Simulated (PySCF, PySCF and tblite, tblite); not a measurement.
# C7H10O: a path driven as rotation about a bond, and NMR exchange, part 2 of 2

PySCF and tblite. Atoms count from 0. Earlier steps stand in the parts before.

## Step 9: Barriers, rates and exchange

What the job is given:

```
{"job": {"smiles": "CC(O)C1C=CC=C1", "charge": 0, "mult": 1, "motion": "rotation", "what": "crowded single bond", "atoms": [1, 3], "drives": [{"terms": [["t", [0, 1, 3, 4], 0.1111111111111111], ["t", [0, 1, 3, 7], 0.1111111111111111], ["t", [0, 1, 3, 13], 0.1111111111111111], ["t", [2, 1, 3, 4], 0.1111111111111111], ["t", [2, 1, 3, 7], 0.1111111111111111], ["t", [2, 1, 3, 13], 0.1111111111111111], ["t", [11, 1, 3, 4], 0.1111111111111111], ["t", [11, 1, 3, 7], 0.1111111111111111], ["t", [11, 1, 3, 13], 0.1111111111111111]], "by": 120, "n": 8}], "study": "path", "level": {"kind": "nmr", "xc": "PBE0", "basis": "pcSseg-1"}, "fields": [80, 90, 200], "first": 2, "seed": 262, "kind": "path"}, "charge": 0, "multiplicity": 1}
C     -1.562215    -0.831149    -0.502596
C     -1.304240     0.375447     0.397229
O     -1.956017     1.528087    -0.078179
C      0.213184     0.623983     0.578613
C      0.929629    -0.512594     1.236969
C      1.945058    -0.914735     0.463121
C      1.980309    -0.103642    -0.736879
C      0.982925     0.788153    -0.696215
H     -2.633153    -0.988427    -0.608204
H     -1.112263    -1.721499    -0.073227
H     -1.130693    -0.667194    -1.488593
H     -1.743151     0.196865     1.385516
H     -1.664220     1.689640    -0.983018
H      0.309936     1.532153     1.185089
H      0.631827    -0.912092     2.188764
H      2.642268    -1.706648     0.671215
H      2.708749    -0.221728    -1.519459
H      0.753306     1.538463    -1.431805
```

What it wrote:

```text
stationary points (kcal/mol above the start)
  n  kind          group   xTB      DFT    lowest mode
  0  minimum      C1       0.00     0.00      69.4
  1  saddle       C1       4.26     5.58     -71.3
  2  minimum      C1       0.74     0.22      68.6

GFN2-xTB energies: T/K, barrier G, reaction G (kcal/mol), k forward, k back (1/s)
 150.00     4.66     0.70   5.04e+05   5.26e+06
 200.00     4.81     0.70   2.34e+07   1.35e+08
 250.00     4.97     0.70   2.36e+08   9.59e+08
 298.15     5.14     0.70   1.06e+09   3.44e+09
 350.00     5.33     0.70    3.4e+09   9.29e+09
 400.00     5.53     0.70   7.91e+09   1.91e+10
 500.00     5.95     0.71   2.61e+10   5.33e+10

PBE0/pcSseg-1 + D3(BJ) energies: T/K, barrier G, reaction G (kcal/mol), k forward, k back (1/s)
 150.00     5.98     0.18   6.04e+03   1.11e+04
 200.00     6.12     0.18   8.47e+05   1.33e+06
 250.00     6.29     0.18   1.66e+07   2.37e+07
 298.15     6.46     0.18   1.15e+08   1.55e+08
 350.00     6.65     0.18   5.11e+08   6.62e+08
 400.00     6.85     0.18   1.51e+09   1.89e+09
 500.00     7.27     0.19   6.94e+09   8.38e+09
```

Barriers by level (kcal/mol; entropies in cal/(mol K)). Zero-point and thermal terms come from xTB in every row. ΔG‡ leaves symmetry out; the rate counts one path; effective ΔG‡, where given, is the barrier that would give that rate by Eyring's equation alone:

```csv
level,ΔE‡,with zero-point,ΔH‡,ΔS‡,ΔG‡ (298 K),ΔE of reaction,k at 298 K (1/s),effective ΔG‡
GFN2-xTB,4.26,4.43,3.78,-4.5,5.14,0.74,1.1e+09,5.14
PBE0/pcSseg-1 + D3(BJ),5.58,5.75,5.10,-4.5,6.46,0.22,1.2e+08,6.46
```

Sites that the driver pairs across this motion, and where their lines would merge (no couplings; faster rotations or exchange between molecules can average them sooner):

```csv
nucleus,sites: shielding (ppm),proton frequency (MHz),spread (Hz),coalescence (K),lines at 298 K
¹⁷O,O2: 257.2; O2 (end): 282.3,200,683,135,–
¹³C,C7: 44.4; C7 (end): 35.5,200,445,133,–
¹³C,C0: 167.4; C0 (end): 158.7,200,440,132,–
¹³C,C4: 41.1; C4 (end): 49.7,200,432,132,–
¹³C,C5: 48.0; C5 (end): 41.7,200,317,130,–
¹³C,C6: 44.6; C6 (end): 48.8,200,210,128,–
¹H,"H8, H9, H10: 30.82; H8, H9, H10 (end): 30.28",200,108,124,–
¹H,H13: 28.01; H13 (end): 28.51,200,100,124,–
```

Rows that set an atom against itself at the end compare its shielding in the two forms.

Lines of quadrupolar nuclei are broad, so their coalescence could hardly be seen.

## Step 10: Shieldings, start: PBE0/6-311G**

What the job is given:

```
{"job": {"kind": "nmr", "xc": "PBE0", "basis": "6-311G**", "pop": false}, "charge": 0, "multiplicity": 1}
C     -1.562215    -0.831149    -0.502596
C     -1.304240     0.375447     0.397229
O     -1.956017     1.528087    -0.078179
C      0.213184     0.623983     0.578613
C      0.929629    -0.512594     1.236969
C      1.945058    -0.914735     0.463121
C      1.980309    -0.103642    -0.736879
C      0.982925     0.788153    -0.696215
H     -2.633153    -0.988427    -0.608204
H     -1.112263    -1.721499    -0.073227
H     -1.130693    -0.667194    -1.488593
H     -1.743151     0.196865     1.385516
H     -1.664220     1.689640    -0.983018
H      0.309936     1.532153     1.185089
H      0.631827    -0.912092     2.188764
H      2.642268    -1.706648     0.671215
H      2.708749    -0.221728    -1.519459
H      0.753306     1.538463    -1.431805
```

What it wrote:

```text
coarse grid: 14888 points
cycle   1  E = -347.5199009472  dE =  1.246e+00  |g| = 7.094e-01  |ddm| = 3.409e+00
cycle   2  E = -347.4623244367  dE =  5.758e-02  |g| = 9.252e-01  |ddm| = 1.478e+00
cycle   3  E = -347.6228412633  dE = -1.605e-01  |g| = 9.154e-02  |ddm| = 9.397e-01
cycle   4  E = -347.6241316052  dE = -1.290e-03  |g| = 4.533e-02  |ddm| = 1.051e-01
cycle   5  E = -347.6245755819  dE = -4.440e-04  |g| = 1.198e-02  |ddm| = 4.724e-02
cycle   6  E = -347.6246036495  dE = -2.807e-05  |g| = 5.436e-03  |ddm| = 1.296e-02
cycle   7  E = -347.6246109999  dE = -7.350e-06  |g| = 6.131e-04  |ddm| = 4.861e-03
final grid: 143384 points
cycle   8  E = -347.6206978820  dE = -5.634e-05  |g| = 1.006e-02  |ddm| = 5.637e-02
cycle   9  E = -347.6206821497  dE =  1.573e-05  |g| = 1.343e-02  |ddm| = 1.935e-02
cycle  10  E = -347.6207196537  dE = -3.750e-05  |g| = 1.255e-03  |ddm| = 1.196e-02
cycle  11  E = -347.6207199340  dE = -2.803e-07  |g| = 3.145e-04  |ddm| = 1.310e-03
cycle  12  E = -347.6207199537  dE = -1.969e-08  |g| = 7.628e-05  |ddm| = 3.387e-04
cycle  13  E = -347.6207199547  dE = -9.888e-10  |g| = 3.950e-05  |ddm| = 9.660e-05
cycle  14  E = -347.6207199551  dE = -3.829e-10  |g| = 8.084e-06  |ddm| = 3.736e-05
converged SCF energy = -347.6207199551

GIAO shielding tensors (ppm)
atom      isotropic    diamagn.    paramagn.     s11        s22        s33       span
  0 C      170.959     247.341     -76.382    151.682    160.573    200.621     48.939
  1 C      117.631     245.954    -128.323     91.460    110.574    150.859     59.399
  2 O      259.998     384.671    -124.673    234.181    268.721    277.092     42.911
  3 C      122.597     245.348    -122.751    108.168    121.630    137.993     29.826
  4 C       46.396     255.493    -209.098    -57.497     42.508    154.176    211.673
  5 C       53.043     253.565    -200.522    -49.347     57.813    150.664    200.011
  6 C       49.575     253.094    -203.519    -54.361     53.398    149.689    204.051
  7 C       49.608     255.946    -206.338    -56.929     42.588    163.166    220.095
  8 H       31.201      29.971       1.230     27.267     28.169     38.167     10.900
  9 H       31.056      30.850       0.206     25.420     32.084     35.664     10.244
 10 H       31.316      31.466      -0.150     26.813     32.755     34.381      7.569
 11 H       27.629      31.306      -3.677     23.978     27.522     31.388      7.410
 12 H       31.734      32.900      -1.166     23.904     30.143     41.154     17.250
 13 H       28.323      30.837      -2.514     25.066     25.921     33.983      8.917
 14 H       25.415      32.514      -7.099     23.196     25.387     27.661      4.466
 15 H       25.380      30.718      -5.338     23.743     24.368     28.030      4.287
 16 H       25.157      30.895      -5.738     23.398     24.158     27.915      4.517
 17 H       25.351      33.029      -7.678     22.712     25.079     28.263      5.551
```

It took 23 s on 1 thread of Arm Neoverse V2, shared host; peak memory 0.89 GiB.

This run: HOMO -6.41 eV, LUMO -0.66 eV; dipole 1.24 D.

## Step 11: Single-point energy, saddle of leg 1: PBE0/6-311G**

What the job is given:

```
{"job": {"kind": "sp", "xc": "PBE0", "basis": "6-311G**", "pop": false}, "charge": 0, "multiplicity": 1}
C     -1.865645    -0.906389     0.079423
C     -1.304347     0.510946     0.200779
O     -1.529953     1.231607    -0.987556
C      0.203673     0.517545     0.613615
C      0.876352    -0.813773     0.780145
C      1.994303    -0.852322     0.045739
C      2.137847     0.398546    -0.672329
C      1.113674     1.202358    -0.365173
H     -2.891021    -0.850197    -0.280908
H     -1.864181    -1.407114     1.042673
H     -1.276274    -1.490004    -0.625621
H     -1.886064     1.057632     0.951050
H     -1.076867     0.779309    -1.709299
H      0.282443     1.049503     1.568953
H      0.509766    -1.578649     1.438531
H      2.696146    -1.664891    -0.017987
H      2.956441     0.620904    -1.333482
H      0.923709     2.194989    -0.728553
```

What it wrote:

```text
coarse grid: 14888 points
cycle   1  E = -347.5106791385  dE =  1.235e+00  |g| = 7.109e-01  |ddm| = 3.445e+00
cycle   2  E = -347.4483693979  dE =  6.231e-02  |g| = 9.402e-01  |ddm| = 1.528e+00
cycle   3  E = -347.6137129512  dE = -1.653e-01  |g| = 9.677e-02  |ddm| = 9.859e-01
cycle   4  E = -347.6152627155  dE = -1.550e-03  |g| = 4.380e-02  |ddm| = 1.080e-01
cycle   5  E = -347.6156724474  dE = -4.097e-04  |g| = 1.289e-02  |ddm| = 4.542e-02
cycle   6  E = -347.6157063252  dE = -3.388e-05  |g| = 5.365e-03  |ddm| = 1.357e-02
cycle   7  E = -347.6157133774  dE = -7.052e-06  |g| = 6.967e-04  |ddm| = 4.675e-03
final grid: 143384 points
cycle   8  E = -347.6124488647  dE = -6.689e-05  |g| = 1.087e-02  |ddm| = 5.324e-02
cycle   9  E = -347.6124314925  dE =  1.737e-05  |g| = 1.442e-02  |ddm| = 2.015e-02
cycle  10  E = -347.6124742733  dE = -4.278e-05  |g| = 1.413e-03  |ddm| = 1.237e-02
cycle  11  E = -347.6124746368  dE = -3.636e-07  |g| = 3.435e-04  |ddm| = 1.436e-03
cycle  12  E = -347.6124746596  dE = -2.278e-08  |g| = 1.229e-04  |ddm| = 3.871e-04
cycle  13  E = -347.6124746628  dE = -3.179e-09  |g| = 5.193e-05  |ddm| = 1.329e-04
cycle  14  E = -347.6124746634  dE = -6.486e-10  |g| = 7.737e-06  |ddm| = 4.684e-05
converged SCF energy = -347.6124746634
```

It took 12 s on 1 thread of Arm Neoverse V2, shared host; peak memory 0.68 GiB.

This run: HOMO -6.29 eV, LUMO -0.62 eV; dipole 1.22 D.

## Step 12: Shieldings, end: PBE0/6-311G**

What the job is given:

```
{"job": {"kind": "nmr", "xc": "PBE0", "basis": "6-311G**", "pop": false}, "charge": 0, "multiplicity": 1}
C     -2.171402    -0.643268     0.493785
C     -1.205179     0.392754    -0.084974
O     -1.123408     0.294498    -1.484671
C      0.191445     0.290762     0.576124
C      0.930867    -0.973195     0.252041
C      2.090592    -0.674635    -0.345883
C      2.215087     0.765471    -0.459290
C      1.134041     1.343214     0.076000
H     -3.144063    -0.531897     0.020498
H     -2.284140    -0.504082     1.565469
H     -1.812122    -1.652323     0.304604
H     -1.602607     1.397768     0.098628
H     -0.683941    -0.535511    -1.706130
H      0.048808     0.384994     1.657244
H      0.557042    -1.952177     0.491268
H      2.834531    -1.370196    -0.692625
H      3.059504     1.259631    -0.905043
H      0.912257     2.392086     0.137389
```

What it wrote:

```text
coarse grid: 14888 points
cycle   1  E = -347.5166376713  dE =  1.244e+00  |g| = 7.173e-01  |ddm| = 3.430e+00
cycle   2  E = -347.4489272981  dE =  6.771e-02  |g| = 9.579e-01  |ddm| = 1.395e+00
cycle   3  E = -347.6217998815  dE = -1.729e-01  |g| = 9.982e-02  |ddm| = 8.946e-01
cycle   4  E = -347.6234852530  dE = -1.685e-03  |g| = 4.512e-02  |ddm| = 1.054e-01
cycle   5  E = -347.6239168004  dE = -4.315e-04  |g| = 1.460e-02  |ddm| = 4.594e-02
cycle   6  E = -347.6239632766  dE = -4.648e-05  |g| = 5.223e-03  |ddm| = 1.523e-02
cycle   7  E = -347.6239699192  dE = -6.643e-06  |g| = 6.443e-04  |ddm| = 4.347e-03
final grid: 143384 points
cycle   8  E = -347.6205508844  dE = -6.136e-05  |g| = 1.027e-02  |ddm| = 5.452e-02
cycle   9  E = -347.6205376104  dE =  1.327e-05  |g| = 1.314e-02  |ddm| = 1.776e-02
cycle  10  E = -347.6205740631  dE = -3.645e-05  |g| = 1.352e-03  |ddm| = 1.016e-02
cycle  11  E = -347.6205743915  dE = -3.284e-07  |g| = 3.261e-04  |ddm| = 1.272e-03
cycle  12  E = -347.6205744119  dE = -2.034e-08  |g| = 1.134e-04  |ddm| = 3.183e-04
cycle  13  E = -347.6205744146  dE = -2.711e-09  |g| = 4.722e-05  |ddm| = 1.197e-04
cycle  14  E = -347.6205744151  dE = -5.383e-10  |g| = 7.026e-06  |ddm| = 4.351e-05
converged SCF energy = -347.6205744151

GIAO shielding tensors (ppm)
atom      isotropic    diamagn.    paramagn.     s11        s22        s33       span
  0 C      162.434     245.901     -83.467    142.517    154.905    189.880     47.364
  1 C      118.494     243.067    -124.573     95.138    112.605    147.741     52.603
  2 O      283.866     386.897    -103.031    254.272    288.638    308.688     54.417
  3 C      123.773     247.792    -124.019    113.217    119.937    138.166     24.948
  4 C       54.835     255.957    -201.122    -48.181     53.137    159.550    207.731
  5 C       47.028     253.771    -206.743    -59.471     51.357    149.196    208.667
  6 C       53.905     253.409    -199.504    -48.474     60.239    149.950    198.423
  7 C       40.990     253.981    -212.990    -63.178     36.711    149.438    212.616
  8 H       30.419      29.208       1.212     26.722     27.995     36.541      9.818
  9 H       30.667      30.061       0.606     27.122     28.396     36.483      9.361
 10 H       30.855      30.954      -0.099     26.751     30.930     34.885      8.134
 11 H       27.646      31.288      -3.642     25.045     26.746     31.146      6.101
 12 H       32.047      33.399      -1.352     23.650     32.072     40.420     16.770
 13 H       28.765      31.853      -3.088     25.082     26.949     34.263      9.180
 14 H       25.391      33.209      -7.818     23.181     24.785     28.208      5.026
 15 H       25.091      31.186      -6.095     23.132     24.154     27.988      4.855
 16 H       25.385      30.510      -5.124     23.809     24.327     28.021      4.212
 17 H       25.081      31.725      -6.644     23.061     24.856     27.324      4.263
```

Run time: 24 s. Hardware: 1 thread of Arm Neoverse V2, shared host; peak memory 0.89 GiB.

Key values: HOMO -6.38 eV, LUMO -0.67 eV; dipole 1.40 D.

## Step 13: Second level: PBE0/6-311G** + D3(BJ)

What the job is given:

```
{"job": {"smiles": "CC(O)C1C=CC=C1", "charge": 0, "mult": 1, "motion": "rotation", "what": "crowded single bond", "atoms": [1, 3], "drives": [{"terms": [["t", [0, 1, 3, 4], 0.1111111111111111], ["t", [0, 1, 3, 7], 0.1111111111111111], ["t", [0, 1, 3, 13], 0.1111111111111111], ["t", [2, 1, 3, 4], 0.1111111111111111], ["t", [2, 1, 3, 7], 0.1111111111111111], ["t", [2, 1, 3, 13], 0.1111111111111111], ["t", [11, 1, 3, 4], 0.1111111111111111], ["t", [11, 1, 3, 7], 0.1111111111111111], ["t", [11, 1, 3, 13], 0.1111111111111111]], "by": 120, "n": 8}], "study": "path", "level": {"kind": "nmr", "xc": "PBE0", "basis": "6-311G**", "wide": true}, "fields": [80, 90, 200], "first": 2, "seed": 262, "kind": "pathvar"}, "charge": 0, "multiplicity": 1}
C     -1.562215    -0.831149    -0.502596
C     -1.304240     0.375447     0.397229
O     -1.956017     1.528087    -0.078179
C      0.213184     0.623983     0.578613
C      0.929629    -0.512594     1.236969
C      1.945058    -0.914735     0.463121
C      1.980309    -0.103642    -0.736879
C      0.982925     0.788153    -0.696215
H     -2.633153    -0.988427    -0.608204
H     -1.112263    -1.721499    -0.073227
H     -1.130693    -0.667194    -1.488593
H     -1.743151     0.196865     1.385516
H     -1.664220     1.689640    -0.983018
H      0.309936     1.532153     1.185089
H      0.631827    -0.912092     2.188764
H      2.642268    -1.706648     0.671215
H      2.708749    -0.221728    -1.519459
H      0.753306     1.538463    -1.431805
```

What it wrote:

```text
stationary points (kcal/mol above the start)
  n  kind          group   xTB      DFT    lowest mode
  0  minimum      C1       0.00     0.00      69.4
  1  saddle       C1       4.26     5.34     -71.3
  2  minimum      C1       0.74     0.27      68.6

GFN2-xTB energies: T/K, barrier G, reaction G (kcal/mol), k forward, k back (1/s)
 150.00     4.66     0.70   5.04e+05   5.26e+06
 200.00     4.81     0.70   2.34e+07   1.35e+08
 250.00     4.97     0.70   2.36e+08   9.59e+08
 298.15     5.14     0.70   1.06e+09   3.44e+09
 350.00     5.33     0.70    3.4e+09   9.29e+09
 400.00     5.53     0.70   7.91e+09   1.91e+10
 500.00     5.95     0.71   2.61e+10   5.33e+10

PBE0/pcSseg-1 + D3(BJ) energies: T/K, barrier G, reaction G (kcal/mol), k forward, k back (1/s)
 150.00     5.98     0.18   6.04e+03   1.11e+04
 200.00     6.12     0.18   8.47e+05   1.33e+06
 250.00     6.29     0.18   1.66e+07   2.37e+07
 298.15     6.46     0.18   1.15e+08   1.55e+08
 350.00     6.65     0.18   5.11e+08   6.62e+08
 400.00     6.85     0.18   1.51e+09   1.89e+09
 500.00     7.27     0.19   6.94e+09   8.38e+09

PBE0/6-311G** + D3(BJ) energies: T/K, barrier G, reaction G (kcal/mol), k forward, k back (1/s)
 150.00     5.74     0.23   1.37e+04   2.94e+04
 200.00     5.88     0.23   1.56e+06   2.76e+06
 250.00     6.04     0.23   2.71e+07   4.27e+07
 298.15     6.21     0.23   1.73e+08   2.53e+08
 350.00     6.41     0.23   7.25e+08   1.01e+09
 400.00     6.61     0.23   2.05e+09   2.73e+09
 500.00     7.02     0.24   8.86e+09   1.12e+10
```

Barriers by level (kcal/mol; entropies in cal/(mol K)). Zero-point and thermal terms come from xTB in every row. ΔG‡ leaves symmetry out; the rate counts one path; effective ΔG‡, where given, is the barrier that would give that rate by Eyring's equation alone:

```csv
level,ΔE‡,with zero-point,ΔH‡,ΔS‡,ΔG‡ (298 K),ΔE of reaction,k at 298 K (1/s),effective ΔG‡
GFN2-xTB,4.26,4.43,3.78,-4.5,5.14,0.74,1.1e+09,5.14
PBE0/pcSseg-1 + D3(BJ),5.58,5.75,5.10,-4.5,6.46,0.22,1.2e+08,6.46
PBE0/6-311G** + D3(BJ),5.34,5.51,4.86,-4.5,6.21,0.27,1.7e+08,6.21
```

## Step 14: Outcome

What follows sums up all 2 parts.

| quantity | value |
| --- | --- |
| barrier (PBE0/pcSseg-1 + D3(BJ)) | ΔE‡ 5.6, ΔG‡(298 K) 6.5 kcal/mol |
| barrier (GFN2-xTB) | ΔE‡ 4.3 kcal/mol |
| rate at 298 K | 1.2e+08 s⁻¹ |
| end of the path | 0.2 kcal/mol from the start |

The barrier is 5.6 kcal/mol at the DFT level (xTB: 4.3); with thermal terms and the count of paths the DFT value gives a rate of 1.2e+08 s⁻¹ at 298 K. An error of 1.4 kcal/mol changes that rate tenfold. PBE0/6-311G** + D3(BJ) moves the barrier from 5.6 to 5.3 kcal/mol.
